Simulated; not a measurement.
**Ionising polonium step by step, Po²¹⁺ to Po⁴¹⁺**

The task here is to estimate one member of a computed series from the others.

Program: a radial shooting solver on a logarithmic mesh, Libxc functionals. Level of theory: Dirac Kohn-Sham, PBE, spin-unpolarised, spherical densities, finite nucleus; open shells fill j = l - 1/2 first. These are calculated values, not measurements, unless marked.

## The system

- element: polonium (Z = 84)
- charges: 21 to 41
- first configuration: [Kr] 4d10 4f14 5s2 5p1
- last configuration: [Kr] 4d7

Set-up of the first run:

The run's settings:

```text
Z 84
configuration [Kr] 4d10 4f14 5s2 5p1
relativity Dirac
functional pbe,pbe
spin unpolarised
j_filling energy
nucleus finite rms 5.5628 fm
c 137.035999084
```

Among the steps run: Po²¹⁺, [Kr] 4d10 4f14 5s2 5p1.

One of the session's tables, all rows but one given; the rest of the session is left out.

It belongs to the step «Po²¹⁺, [Kr] 4d10 4f14 5s2 5p1». Radial moments (bohr):

```
level     <r>  outermost maximum (interpolated)  90 % within  nodes
4p3/2  0.4020                             0.378        0.581      2
4d3/2  0.4026                             0.368        0.597      1
4d5/2  0.4129                             0.377        0.611      1
4f5/2  0.4101                             0.328        0.639      0
4f7/2  0.4151                             0.332        0.646      0
5s1/2       ?                                 ?            ?      ?
5p1/2  0.7676                             0.742         1.08      3
5p3/2  0.8210                             0.799         1.15      3
```

Q: Estimate the row for 5s1/2 from the others.

As computed: <r>: 0.7433; outermost maximum (interpolated): 0.721; 90 % within: 1.04; nodes: 4. In the column «<r>» it lies between 4f7/2 (0.4151) and 5p1/2 (0.7676).

Caveats from the session: Spin polarisation and multiplet splitting are left out, so open shells lie too high by an amount that depends on their filling.

Time and hardware: 21 timed runs behind this needed 0.11 to 0.14 s of wall time each (median 0.13 s), on one thread (processor not recorded).
